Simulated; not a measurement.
# SiB5: the cost of one run

Computed with an electronic-structure code (DFT PBE, scalar-relativistic, plane waves, PAW, unless a step's input says otherwise).

### Step 1. The starting structure

The structure is cubic, space group F-43m (No. 216). Conventional cell: a = 5.872 Å, b = 5.872 Å, c = 5.872 Å, α = 90.00°, β = 90.00°, γ = 90.00°. Si (site symmetry -43m) is surrounded by 16 B at 2.44 to 2.54 Å. B (site symmetry -43m) is surrounded by 12 B at 2.43 Å and 4 Si at 2.54 Å. B (site symmetry 3m) is surrounded by 6 B at 2.06 to 2.09 Å.

Coordinates:

```
Si B
1.0
     0.00000    2.93621    2.93621
     2.93621    0.00000    2.93621
     2.93621    2.93621    0.00000
Si B
1 5
Cartesian
  0.0000 0.0000 0.0000
  1.4681 1.4681 1.4681
  3.6649 2.2076 2.2076
  3.6649 3.6649 3.6649
  2.2076 2.2076 3.6649
  2.2076 3.6649 2.2076
```

The cell is invented: species swapped into a database cell of TmCu5 (F-43m, No. 216), with Si on the Tm sites and B on the Cu sites. Lengths come from tabulated atomic sizes and are only a guess.

### Step 2. The guess as it stands, on a coarse mesh

Input file input.yaml:

```yaml
crystal:
  lattice:
    - [0.0, 2.93620548, 2.93620548]
    - [2.93620548, 0.0, 2.93620548]
    - [2.93620548, 2.93620548, 0.0]
  atoms:
    - { symbol: Si, position: [0.0, 0.0, 0.0] }
    - { symbol: B, position: [0.25, 0.25, 0.25] }
    - { symbol: B, position: [0.1277616, 0.62407947, 0.62407947] }
    - { symbol: B, position: [0.62407947, 0.62407947, 0.62407947] }
    - { symbol: B, position: [0.62407947, 0.62407947, 0.1277616] }
    - { symbol: B, position: [0.62407947, 0.1277616, 0.62407947] }
basis:
  ecutwfc: 420
kpoints:
  mp_grid: { grid: [6, 6, 6] }
hamiltonian:
  xc: pbe
scf:
  occupations: { method: gaussian, width: 0.1 }
  lower_state_search: "off"
output:
  forces: true
  stress: true
  eigenvalues: true
```

On the command line:

```
$ dft run input.yaml --threads 1 --pin off --max-ram 2560MiB --backend cpu --events-out ev --progress --plain --runs-dir out
```

Q: Estimate wall time and peak memory on 1 thread of Arm Neoverse V2, shared host.

About 1.1 s, with a peak of 0.28 GiB.
